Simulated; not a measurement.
# SrGe2Mo2: what a guessed cell relaxes into, part 3 of 3

Where does this trial cell of SrGe2Mo2 go when cell and atoms are let free?

DFT PBE, scalar-relativistic, plane waves, PAW. The steps go on from the part before.

**5. Full relaxation**

The end of the coarse run is made exact in the group found at a tolerance of 0.06 Å and reduced to its primitive cell.

The input, input.yaml:

```yaml
crystal:
  lattice:
    - [4.7460863534, 0.0, 0.0]
    - [-2.3730431767, 4.1102313506, 0.0]
    - [0.0, 0.0, 8.1189853233]
  atoms:
    - { symbol: Sr, position: [0.0, 0.0, 0.0] }
    - { symbol: Ge, position: [0.0, 0.0, 0.6489366061] }
    - { symbol: Ge, position: [0.0, 0.0, 0.3510633939] }
    - { symbol: Mo, position: [0.3333333333, 0.6666666667, 0.0] }
    - { symbol: Mo, position: [0.6666666667, 0.3333333333, 0.0] }
basis:
  ecutwfc: 420
kpoints:
  mp_grid: { grid: [12, 12, 6] }
hamiltonian:
  xc: pbe
scf:
  occupations: { method: gaussian, width: 0.1 }
output:
  forces: true
  stress: true
  eigenvalues: true
relax:
  adjacent_minimum: "off"
  f_tol: 0.01
  max_steps: 80
  cell: { stress_tol: 0.05 }
```

Run with:

```bash
> dft run input.yaml --threads 1 --pin off --max-ram 2560MiB --backend cpu --events-out ev --progress --plain --runs-dir out
```

Log:

```text
Warning: RAYON_NUM_THREADS=1 ignored (pool sized by the plan → 1); use --threads N
Engine: dft, x86_64-unknown-linux-gnu
Pseudopotentials: kind: paw
Pseudopotential: Sr, paw, valence charge 10, recommended cutoff 420 eV (normal), Sr.paw
Pseudopotential: Ge, paw, valence charge 14, recommended cutoff 420 eV (normal), Ge.paw
Pseudopotential: Mo, paw, valence charge 14, recommended cutoff 420 eV (normal), Mo.paw
Functional definition: PBE
  parameter kappa = 0.804
  parameter beta = 0.06672455060314922
  exchange = pbe_x(kappa = kappa, mu = beta*pi^2/3)
  correlation = pbe_c(beta = beta)
Crystal: 5 atoms, lattice volume = 158.381 Å³
Basis set: ecut = 420 eV, 3081 PW (Γ), exchange–correlation on 64×64×120 points (8 copies of the dense FFT grid, shifted against one another)
Bands: 40, of which v1, the nominal top of the filled ones, is band 33 counted from 1 (32 counted from 0)
Symmetry: 24 space group operations
Space group: P6/mmm (ITA 191), of the structure as read, at distance tolerance 5.4e-5 Å
k-points: 76 of 864
Non-local potential: Sr, projectors of the file, l = 0: 3, l = 1: 2, l = 2: 2
Non-local potential: Ge, projectors of the file, l = 0: 2, l = 1: 2, l = 2: 3, l = 3: 1
Non-local potential: Mo, projectors of the file, l = 0: 3, l = 1: 2, l = 2: 2, l = 3: 1
PAW form: soft (Blöchl's): semilocal exchange-correlation on the pseudo side does not see the compensation charge
PAW one-centre angular grid: Sr, 110 points (default); XC on 64 Gauss nodes
PAW one-centre angular grid: Ge, 590 points (default); XC on 64 Gauss nodes
PAW one-centre angular grid: Mo, 590 points (default); XC on 64 Gauss nodes
Initial density: superposition of atomic densities (neutral atoms: chi_scale 0, normalization atom), corrected by the library's trained network
Initial wavefunctions: pseudopotential atomic-orbital guess
Functional: x = pbe(κ = 0.804, μ = 0.2195149727645171), c = pbe(β = 0.06672455060314922)
SCF iter   1: F=—  HF=-22036.002849 eV  |F-HF|=—  |Δ(HF+E_count)|=         —  Δρ=5.93e-3  dr2=1.07e-1  ethr=1.77e-3  ⟨swp⟩=6.4  Hψ=12667  notcnv=0
preconditioner: auto → LDOS  [metal: Δε(μ)=0.004 eV  Ē_g=3.763 eV  σ=0.100 eV  W_gap=0.02  n_scr=36 (ndim 8)  ℏωp=13.8 eV  f_vac=0.148  D(μ)=8.11/eV (n_scr^D=66)  β→1.0]
SCF iter   2: F=—  HF=-22035.991568 eV  |F-HF|=—  |Δ(HF+E_count)|=   1.13e-2  Δρ=1.76e-3  dr2=5.58e-3  ethr=1.62e-4  ⟨swp⟩=2.0  Hψ=4704  notcnv=0  defer=39
SCF iter   3: F=—  HF=-22035.994151 eV  |F-HF|=—  |Δ(HF+E_count)|=   2.58e-3  Δρ=9.20e-4  dr2=2.78e-3  ethr=8.45e-6  ⟨swp⟩=2.0  Hψ=4794  notcnv=0  defer=39
SCF iter   4: F=—  HF=-22035.993497 eV  |F-HF|=—  |Δ(HF+E_count)|=   6.53e-4  Δρ=3.49e-4  dr2=3.15e-4  ethr=4.21e-6  ⟨swp⟩=2.0  Hψ=4802  notcnv=0  defer=39
SCF iter   5: F=—  HF=-22035.993483 eV  |F-HF|=—  |Δ(HF+E_count)|=   1.44e-5  Δρ=1.36e-4  dr2=3.25e-5  ethr=4.77e-7  ⟨swp⟩=2.0  Hψ=4658  notcnv=0  defer=39
SCF iter   6: F=—  HF=-22035.993433 eV  |F-HF|=—  |Δ(HF+E_count)|=   4.95e-5  Δρ=4.88e-5  dr2=5.42e-6  ethr=4.92e-8  ⟨swp⟩=2.0  Hψ=4818  notcnv=0  defer=39
SCF iter   7: F=—  HF=-22035.993434 eV  |F-HF|=—  |Δ(HF+E_count)|=   1.54e-7  Δρ=1.93e-5  dr2=8.36e-7  ethr=8.21e-9  ⟨swp⟩=2.0  Hψ=4800  notcnv=0  defer=39
SCF iter   8: F=-22035.993434 eV  HF=-22035.993434 eV  |F-HF|=2.88e-8  |Δ(HF+E_count)|=   3.07e-8  Δρ=4.32e-6  dr2=5.15e-8  ethr=1.52e-10  ⟨swp⟩=8.1  Hψ=15533  notcnv=0
SCF 1 converged in 8 iterations: F = -22035.993434 eV  dr2 = 5.15e-8
relax step   1: F+E_penalty+E_count = -22035.99343353 eV  Δ(F+E_penalty+E_count) = +0.000e0 eV  max|allowed force component| = 8.029e-2 eV/Å  Δτ_max = 0.0000 Å  P = +0.573 GPa  Ω = 158.381 Å³  (8 SCF iters, dr2 threshold 1.00e-7 eV, accepted)
Crystal: 5 atoms, lattice volume = 161.442 Å³
Basis set: ecut = 420 eV, 3129 PW (Γ), exchange–correlation on 64×64×120 points (8 copies of the dense FFT grid, shifted against one another)
Initial density: handed on by an earlier stage of this run
Initial wavefunctions: those handed on with the density
iter 1 solved again at ethr=1.56e-4 eV; its pass at ethr=3.10e-3 eV (dr2=1.03e-1 eV) is discarded
SCF iter   1: F=—  HF=-22036.002466 eV  |F-HF|=—  |Δ(HF+E_count)|=         —  Δρ=2.59e-3  dr2=9.95e-2  ethr=1.56e-4  ⟨swp⟩=1.0  Hψ=12580  notcnv=0
preconditioner: auto → LDOS  [metal: Δε(μ)=0.007 eV  Ē_g=3.708 eV  σ=0.100 eV  W_gap=0.04  n_scr=36 (ndim 8)  ℏωp=13.7 eV  f_vac=0.148  D(μ)=9.12/eV (n_scr^D=98)  β→1.0]
SCF iter   2: F=—  HF=-22035.997028 eV  |F-HF|=—  |Δ(HF+E_count)|=   5.44e-3  Δρ=7.08e-4  dr2=1.80e-3  ethr=1.51e-4  ⟨swp⟩=1.0  Hψ=3040  notcnv=0
SCF iter   3: F=—  HF=-22035.997080 eV  |F-HF|=—  |Δ(HF+E_count)|=   5.13e-5  Δρ=4.80e-4  dr2=5.03e-4  ethr=2.73e-6  ⟨swp⟩=2.3  Hψ=4455  notcnv=0
SCF iter   4: F=—  HF=-22035.996978 eV  |F-HF|=—  |Δ(HF+E_count)|=   1.02e-4  Δρ=1.55e-4  dr2=5.54e-5  ethr=7.63e-7  ⟨swp⟩=2.0  Hψ=3771  notcnv=0
SCF iter   5: F=—  HF=-22035.996925 eV  |F-HF|=—  |Δ(HF+E_count)|=   5.28e-5  Δρ=4.92e-5  dr2=6.26e-6  ethr=8.39e-8  ⟨swp⟩=2.0  Hψ=4046  notcnv=0
SCF iter   6: F=-22035.996924 eV  HF=-22035.996924 eV  |F-HF|=1.62e-7  |Δ(HF+E_count)|=   9.04e-7  Δρ=1.32e-5  dr2=3.62e-7  ethr=7.58e-10  ⟨swp⟩=5.2  Hψ=14730  notcnv=0
SCF 2 converged in 6 iterations: F = -22035.996924 eV  dr2 = 3.62e-7
relax step   2: F+E_penalty+E_count = -22035.99692416 eV  Δ(F+E_penalty+E_count) = -3.491e-3 eV  max|allowed force component| = 4.804e-2 eV/Å  Δτ_max = 0.0011 Å  P = -0.152 GPa  Ω = 161.442 Å³  energy of the carried Pulay correction = -2.839e-4 eV  (6 SCF iters, dr2 threshold 5.00e-7 eV, accepted)
Crystal: 5 atoms, lattice volume = 160.682 Å³
Basis set: ecut = 420 eV, 3117 PW (Γ), exchange–correlation on 64×64×120 points (8 copies of the dense FFT grid, shifted against one another)
iter 1 solved again at ethr=1.54e-5 eV; its pass at ethr=3.10e-3 eV (dr2=1.01e-2 eV) is discarded
SCF iter   1: F=—  HF=-22035.998196 eV  |F-HF|=—  |Δ(HF+E_count)|=         —  Δρ=8.29e-4  dr2=1.01e-2  ethr=1.54e-5  ⟨swp⟩=1.0  Hψ=10684  notcnv=0
preconditioner: auto → LDOS  [metal: Δε(μ)=0.003 eV  Ē_g=3.717 eV  σ=0.100 eV  W_gap=0.01  n_scr=36 (ndim 8)  ℏωp=13.7 eV  f_vac=0.146  D(μ)=8.51/eV (n_scr^D=86)  β→1.0]
SCF iter   2: F=—  HF=-22035.997603 eV  |F-HF|=—  |Δ(HF+E_count)|=   5.93e-4  Δρ=1.91e-4  dr2=7.17e-5  ethr=1.54e-5  ⟨swp⟩=1.0  Hψ=3040  notcnv=0
SCF iter   3: F=—  HF=-22035.997550 eV  |F-HF|=—  |Δ(HF+E_count)|=   5.29e-5  Δρ=1.10e-4  dr2=3.06e-5  ethr=1.09e-7  ⟨swp⟩=2.0  Hψ=4880  notcnv=0
SCF iter   4: F=—  HF=-22035.997544 eV  |F-HF|=—  |Δ(HF+E_count)|=   5.42e-6  Δρ=4.97e-5  dr2=4.79e-6  ethr=4.63e-8  ⟨swp⟩=2.0  Hψ=3812  notcnv=0
SCF iter   5: F=—  HF=-22035.997544 eV  |F-HF|=—  |Δ(HF+E_count)|=   7.11e-9  Δρ=1.91e-5  dr2=8.57e-7  ethr=7.26e-9  ⟨swp⟩=2.9  Hψ=5259  notcnv=0
SCF iter   6: F=-22035.997544 eV  HF=-22035.997544 eV  |F-HF|=7.08e-8  |Δ(HF+E_count)|=   1.21e-7  Δρ=5.79e-6  dr2=7.60e-8  ethr=2.19e-10  ⟨swp⟩=3.9  Hψ=13810  notcnv=0
SCF 3 converged in 6 iterations: F = -22035.997544 eV  dr2 = 7.60e-8
relax step   3: F+E_penalty+E_count = -22035.99754420 eV  Δ(F+E_penalty+E_count) = -6.200e-4 eV  max|allowed force component| = 1.780e-3 eV/Å  Δτ_max = 0.0042 Å  P = -0.000 GPa  Ω = 160.682 Å³  energy of the carried Pulay correction = -2.139e-4 eV  (6 SCF iters, dr2 threshold 1.44e-7 eV, accepted)
Crystal: 5 atoms, lattice volume = 160.676 Å³
iter 1 solved again at ethr=2.13e-7 eV; its pass at ethr=3.10e-3 eV (dr2=1.40e-4 eV) is discarded
SCF iter   1: F=—  HF=-22035.997630 eV  |F-HF|=—  |Δ(HF+E_count)|=         —  Δρ=1.17e-4  dr2=1.47e-4  ethr=2.13e-7  ⟨swp⟩=2.0  Hψ=13397  notcnv=0
preconditioner: auto → LDOS  [metal: Δε(μ)=0.005 eV  Ē_g=3.719 eV  σ=0.100 eV  W_gap=0.03  n_scr=36 (ndim 8)  ℏωp=13.7 eV  f_vac=0.146  D(μ)=8.62/eV (n_scr^D=86)  β→1.0]
SCF iter   2: F=—  HF=-22035.997624 eV  |F-HF|=—  |Δ(HF+E_count)|=   6.54e-6  Δρ=2.72e-5  dr2=2.07e-6  ethr=2.13e-7  ⟨swp⟩=1.1  Hψ=3048  notcnv=0
SCF iter   3: F=—  HF=-22035.997565 eV  |F-HF|=—  |Δ(HF+E_count)|=   5.86e-5  Δρ=1.89e-5  dr2=7.56e-7  ethr=3.14e-9  ⟨swp⟩=2.0  Hψ=5001  notcnv=0
SCF iter   4: F=—  HF=-22035.997565 eV  |F-HF|=—  |Δ(HF+E_count)|=   3.09e-7  Δρ=4.01e-6  dr2=6.51e-8  ethr=1.14e-9  ⟨swp⟩=2.0  Hψ=4858  notcnv=0
SCF iter   5: F=—  HF=-22035.997565 eV  |F-HF|=—  |Δ(HF+E_count)|=   2.06e-9  Δρ=1.82e-6  dr2=9.27e-9  ethr=1.03e-11  ⟨swp⟩=5.2  Hψ=11487  notcnv=0
SCF iter   6: F=-22035.997565 eV  HF=-22035.997565 eV  |F-HF|=4.00e-10  |Δ(HF+E_count)|=  8.91e-10  Δρ=6.13e-7  dr2=8.88e-10  ethr=1.03e-11  ⟨swp⟩=4.0  Hψ=9213  notcnv=0
SCF 4 converged in 6 iterations: F = -22035.997565 eV  dr2 = 8.88e-10
relax step   4: F+E_penalty+E_count = -22035.99756484 eV  Δ(F+E_penalty+E_count) = -2.063e-5 eV  max|allowed force component| = 2.044e-3 eV/Å  Δτ_max = 0.0001 Å  P = +0.003 GPa  Ω = 160.676 Å³  energy of the carried Pulay correction = -2.134e-4 eV  (6 SCF iters, dr2 threshold 6.81e-9 eV, accepted)
Initial wavefunctions: pseudopotential atomic-orbital guess (no wavefunctions were taken with the density)
iter 1 solved again at ethr=3.13e-7 eV; its pass at ethr=3.10e-3 eV (dr2=2.06e-4 eV) is discarded
SCF iter   1: F=—  HF=-22035.988831 eV  |F-HF|=—  |Δ(HF+E_count)|=         —  Δρ=3.59e-4  dr2=6.06e-5  ethr=3.13e-7  ⟨swp⟩=4.0  Hψ=22290  notcnv=0
preconditioner: auto → LDOS  [metal: Δε(μ)=0.004 eV  Ē_g=3.719 eV  σ=0.100 eV  W_gap=0.02  n_scr=36 (ndim 8)  ℏωp=13.7 eV  f_vac=0.146  D(μ)=8.63/eV (n_scr^D=86)  β→1.0]
SCF iter   2: F=—  HF=-22035.997771 eV  |F-HF|=—  |Δ(HF+E_count)|=   8.94e-3  Δρ=6.34e-5  dr2=5.34e-5  ethr=9.18e-8  ⟨swp⟩=2.9  Hψ=4126  notcnv=0
SCF iter   3: F=—  HF=-22035.997733 eV  |F-HF|=—  |Δ(HF+E_count)|=   3.80e-5  Δρ=3.67e-5  dr2=1.13e-5  ethr=8.09e-8  ⟨swp⟩=1.2  Hψ=3055  notcnv=0
SCF iter   4: F=—  HF=-22035.997766 eV  |F-HF|=—  |Δ(HF+E_count)|=   3.34e-5  Δρ=1.29e-5  dr2=1.13e-6  ethr=1.72e-8  ⟨swp⟩=1.3  Hψ=3062  notcnv=0
SCF iter   5: F=—  HF=-22035.997774 eV  |F-HF|=—  |Δ(HF+E_count)|=   7.88e-6  Δρ=5.55e-6  dr2=1.13e-7  ethr=1.72e-9  ⟨swp⟩=2.0  Hψ=4876  notcnv=0
SCF iter   6: F=—  HF=-22035.997774 eV  |F-HF|=—  |Δ(HF+E_count)|=   2.22e-8  Δρ=3.11e-6  dr2=3.33e-8  ethr=1.71e-10  ⟨swp⟩=2.0  Hψ=4819  notcnv=0
SCF iter   7: F=—  HF=-22035.997774 eV  |F-HF|=—  |Δ(HF+E_count)|=   6.11e-9  Δρ=9.78e-7  dr2=1.24e-8  ethr=5.05e-11  ⟨swp⟩=2.0  Hψ=4841  notcnv=0
SCF iter   8: F=—  HF=-22035.997774 eV  |F-HF|=—  |Δ(HF+E_count)|=   1.24e-9  Δρ=2.49e-7  dr2=7.85e-10  ethr=1.88e-11  ⟨swp⟩=1.9  Hψ=3186  notcnv=0
SCF iter   9: F=-22035.997774 eV  HF=-22035.997774 eV  |F-HF|=0.00e0  |Δ(HF+E_count)|=  4.00e-11  Δρ=4.23e-8  dr2=3.37e-12  ethr=1.00e-12  ⟨swp⟩=3.7  Hψ=10925  notcnv=0
SCF 5 converged in 9 iterations: F = -22035.997774 eV  dr2 = 3.37e-12
relax step   5: F+E_penalty+E_count = -22035.99777398 eV  Δ(F+E_penalty+E_count) = -2.091e-4 eV  max|allowed force component| = 2.022e-3 eV/Å  Δτ_max = 0.0000 Å  P = +0.003 GPa  Ω = 160.676 Å³  stress off target by 6.65e-3 GPa  SCF on the basis re-selected at this cell (its energy is not comparable with the rows above)  (9 SCF iters)
basis re-selected at this cell: Δ(F+E_penalty+E_count) = -2.091e-4 eV, ΔP = -0.000 GPa vs the last step (what re-selecting the basis moved, of the pressure what is left beyond the Pulay correction that the steps carried, after the strain that the cell walked since its last selection, with what the two solves' SCF thresholds leave and, on support functions, any second-order correction that the steps lacked; it is no measure of the basis error at this ecutwfc). This SCF's stress stands 6.65e-3 GPa from its target on what of the cell is left free (relax.cell.stress_tol is 5.00e-2 GPa) and its largest allowed force component is 2.02e-3 eV/Å (relax.f_tol is 1.00e-2 eV/Å): within both
SCF converged after 9 iterations
Free energy (F): -22035.997774 eV
Harris-Foulkes:  -22035.997774 eV  (|F-HF|=0.00e0)
Internal energy: -22035.954611 eV  (E = F + TS)
E sigma→0 (E₀):  -22035.976193 eV
Entropy (-TS):   -0.043163 eV (-8.633 meV/atom)
Fermi energy:    6.655815 eV
--- Per-component energies (eV) ---
  E_band       = -943.316903
  E_kinetic    = 1348.796347
  E_local      = -10284.341168  (includes V_loc(G=0)·N_el)
  E_nonlocal   = 1323.831514
  E_hartree    = 4174.985526
  E_xc         = -684.771402
  E_vxc        = -739.997177  (∫ρ·V_xc dr)
  E_paw        = -13130.641558  (= ΣΔE_a)
  E_vpaw       = -941.578226  (= ΣTr[D̂ρ^β])
  E_aug_tail   = 0.000717  (compensation charges beyond the density's cutoff)
  E_ewald      = -4783.814587
  E_smearing   = -0.043163  (= −TS)
  E_closure    = 0.000000  (closes the sum)
  Σ components = -22035.997774   (vs F -22035.997774, Δ=0.00e0)
--- Forces (eV/Å), atoms counted from 1 ---
  atom   1  Sr     0.00000000     0.00000000     0.00000000
  atom   2  Ge     0.00000000     0.00000000     0.00202175
  atom   3  Ge     0.00000000    -0.00000000    -0.00202175
  atom   4  Mo     0.00000000     0.00000000     0.00000000
  atom   5  Mo    -0.00000000     0.00000000    -0.00000000
  max |Σ_I F_I| component: 2.31e-18 eV/Å
--- Stress (GPa, compression-positive) ---
        0.000710      -0.000000       0.000000
        0.000000       0.000710       0.000000
        0.000000       0.000000       0.006651
  P = ⅓ Tr σ = 0.0027 GPa (0.027 kbar)
--- Band table (eV; the first three rows and the last of 76) ---
  k-point 0: bands = ["-54.2879", "-54.1334", "-28.6167", "-28.6167", "-28.4547", "-28.3084", "-28.0502", "-28.0502", "-27.6996", "-17.9662", "-17.9249", "-17.9249", "-17.9135", "-17.9135", "-17.8902", "-17.8902", "-17.7957", "-17.7957", "-17.7259", "-10.2197", "-10.2197", "-9.8508", "-2.4721", "0.5834", "2.7598", "4.3020", "5.2593", "5.2593", "5.7111", "5.7111", "6.3925", "6.3925", "6.7084", "6.7084", "7.0667", "7.3450", "7.3450", "7.5453", "8.8173", "9.3182"]
  k-point 1: bands = ["-54.2879", "-54.1334", "-28.6167", "-28.6167", "-28.4547", "-28.3084", "-28.0502", "-28.0502", "-27.6996", "-17.9671", "-17.9249", "-17.9249", "-17.9135", "-17.9135", "-17.8902", "-17.8902", "-17.7957", "-17.7957", "-17.7249", "-10.2197", "-10.2197", "-9.8510", "-2.4374", "0.4193", "2.8834", "4.4582", "5.2590", "5.2590", "5.7112", "5.7112", "6.2910", "6.2910", "6.7898", "6.7898", "6.8847", "7.4218", "7.4218", "7.5462", "8.9074", "9.3203"]
  k-point 2: bands = ["-54.2879", "-54.1334", "-28.6167", "-28.6167", "-28.4547", "-28.3084", "-28.0502", "-28.0502", "-27.6996", "-17.9690", "-17.9249", "-17.9249", "-17.9135", "-17.9135", "-17.8901", "-17.8901", "-17.7958", "-17.7958", "-17.7230", "-10.2197", "-10.2197", "-9.8515", "-2.3619", "0.1314", "3.0562", "4.9086", "5.2583", "5.2583", "5.7114", "5.7114", "6.1644", "6.1644", "6.4157", "6.8663", "6.8663", "7.5479", "7.6002", "7.6002", "9.2223", "9.3010"]
  k-point 75: bands = ["-54.2109", "-54.2109", "-28.9230", "-28.3815", "-28.3815", "-28.3381", "-28.3381", "-27.9528", "-27.4424", "-17.9698", "-17.9246", "-17.9246", "-17.9133", "-17.9133", "-17.8902", "-17.8902", "-17.7959", "-17.7959", "-17.7218", "-10.2047", "-10.2047", "-9.8658", "-2.0745", "0.4571", "3.7480", "3.7694", "3.7694", "4.6347", "4.6347", "4.6385", "5.9598", "5.9598", "6.5245", "6.5245", "6.5449", "8.1886", "8.1963", "8.1963", "8.9003", "9.2425"]
--- Relaxed structure (4 steps of the walk, 4 accepted, 1 SCFs on fresh bases) ---
  F+E_penalty+E_count = -22035.99777398 eV   max|allowed force component| = 2.022e-3 eV/Å   (the final SCF, on the basis selected at the relaxed cell)
  cell:  # Å, volume = 160.6765 Å³
    - [4.770329719288628, 6.757741260535517e-34, 0.0]
    - [-2.385164859644314, 4.131226721331841, 0.0]
    - [0.0, 0.0, 8.153138153868527]
  atoms:
    - { symbol: Sr, position: [-1.6624083907458258e-35, -5.857121473546474e-36, 6.6769561054263935e-22] }
    - { symbol: Ge, position: [-8.763790775545464e-35, -5.857121473546474e-36, 0.6493043820526216] }
    - { symbol: Ge, position: [4.2470267817609177e-35, 1.190948032954452e-34, 0.35069561794737814] }
    - { symbol: Mo, position: [0.3333333333333332, 0.6666666666666665, 6.6769561054263935e-22] }
    - { symbol: Mo, position: [0.6666666666666666, 0.3333333333333332, 6.6769561054263935e-22] }
```

It took 71 s on 1 thread of Intel Xeon 6975P-C (Granite Rapids), shared host; peak memory 0.73 GiB.

Step by step:

| step | E - E(step 1) (eV/cell) | largest force component (eV/Å) | pressure (GPa) | volume (Å³) |
| --- | --- | --- | --- | --- |
| 1 | 0.0000 | 0.0803 | 0.57 | 158.38 |
| 2 | -0.0035 | 0.0480 | -0.15 | 161.44 |
| 3 | -0.0041 | 0.0018 | 0.00 | 160.68 |
| 4 | -0.0041 | 0.0020 | 0.00 | 160.68 |
| 5 | -0.0043 | 0.0020 | 0.00 | 160.68 |

Step 1 is the start. Step 5 repeats the geometry before it on a plane-wave basis chosen anew for that cell, so its energy need not be comparable with the rows above.

|  | before | after | change |
| --- | --- | --- | --- |
| a (Å) | 4.746 | 4.770 | +0.5 % |
| b (Å) | 4.746 | 4.770 | +0.5 % |
| c (Å) | 8.119 | 8.153 | +0.4 % |
| volume (Å³/atom) | 31.68 | 32.14 | +1.4 % |
| shortest distance (Å) | 2.418 | 2.435 | +0.7 % |
| space group (0.01 Å) | P6/mmm | P6/mmm | same |

Forces and stress were held to the start's 24 operations: a distortion of lower symmetry was not tested.

**6. Variant: symmetry.detect false, ecutwfc 14.7 Ry, xc rpbe**

The input, input.yaml:

```yaml
crystal:
  lattice:
    - [4.7703297193, 0.0, 0.0]
    - [-2.3851648596, 4.1312267213, 0.0]
    - [0.0, 0.0, 8.1531381539]
  atoms:
    - { symbol: Sr, position: [0.0, 0.0, 0.0] }
    - { symbol: Ge, position: [0.0, 0.0, 0.6493043821] }
    - { symbol: Ge, position: [0.0, 0.0, 0.3506956179] }
    - { symbol: Mo, position: [0.3333333333, 0.6666666667, 0.0] }
    - { symbol: Mo, position: [0.6666666667, 0.3333333333, 0.0] }
  symmetry: { detect: false }
basis:
  ecutwfc: "14.7 Ry"
kpoints:
  mp_grid: { grid: [12, 12, 6] }
hamiltonian:
  xc: rpbe
scf:
  occupations: { method: gaussian, width: 0.1 }
output:
  forces: true
  eigenvalues: true
  stress: true
```

Run with:

```bash
> dft run input.yaml --threads 1 --pin off --max-ram 2560MiB --backend cpu --events-out ev --progress --plain --runs-dir out
```

Log, cut to the lines that bear on the results:

```text
Warning: basis.ecutwfc = 200.00368890801178 eV is below the records' recommended 420 eV, and the density's cutoff is lower with it unless basis.ecutrho_ratio is high enough to keep the records' density cutoff: compare with a run at a higher cutoff
Warning: RAYON_NUM_THREADS=1 ignored (pool sized by the plan → 1); use --threads N
[...]
[... 3 set-up lines as earlier in the session ...]
[...]
Entropy (-TS):   -0.045546 eV (-9.109 meV/atom)
Fermi energy:    6.769860 eV
[...]
--- Forces (eV/Å), atoms counted from 1 ---
  atom   1  Sr    -0.00000001    -0.00000007     0.00000027
  atom   2  Ge    -0.00000000    -0.00000001    -0.36359529
  atom   3  Ge    -0.00000000     0.00000001     0.36359528
  atom   4  Mo    -0.00000009    -0.00000012    -0.00000008
  atom   5  Mo    -0.00000011     0.00000006     0.00000006
[...]
--- Stress (GPa, compression-positive) ---
        4.480372      -0.000000      -0.000000
       -0.000000       4.480372      -0.000000
       -0.000000      -0.000000       0.855225
  P = ⅓ Tr σ = 3.2720 GPa (32.720 kbar)
--- Band table (eV; the first three rows and the last of 436) ---
[...]
```

Run time: 44 s. Hardware: 1 thread of Intel Xeon 6975P-C (Granite Rapids), shared host; peak memory 0.9 GiB.

| run | ending | energy change | pressure (GPa) | gap (eV) | force (eV/Å) | cycles | time |
| --- | --- | --- | --- | --- | --- | --- | --- |
| step 5 | converged | - | 0.0 | 0.00 | 0.00 | - | 71 s |
| variant | converged | not comparable | 3.3 | 0.00 | 0.36 | 10 | 44 s |

Total energies don't compare across a change of functional; the pressure goes from 0.0 to 3.3 GPa and the largest force goes from 0.00 to 0.36 eV/Å. The cutoff changed too. The cutoff is under what these potentials recommend, as the log warns, so basis error is mixed in.

**7. Results**

This closing draws on all 3 parts. Changes of volume or cell count from the first structure of part 1.

| quantity | value |
| --- | --- |
| symmetry at the end (tolerance 0.05 Å) | space group P6/mmm (No. 191) |
| conventional cell | a = 4.770 Å, b = 4.770 Å, c = 8.153 Å, α = 90.00°, β = 90.00°, γ = 120.00° |
| volume | 32.14 Å³/atom |
| energy over the elements | +2.05 eV/atom |
| gap on the mesh | none (metal) |

In words: The space group P6/mmm (No. 191) is kept, and the volume per atom grows by 31.1 % from the first guess. With a positive formation energy it can't be a ground state. No finished test with a distortion of lower symmetry is shown, so the end may be a saddle point. Other magnetic orders were not searched.
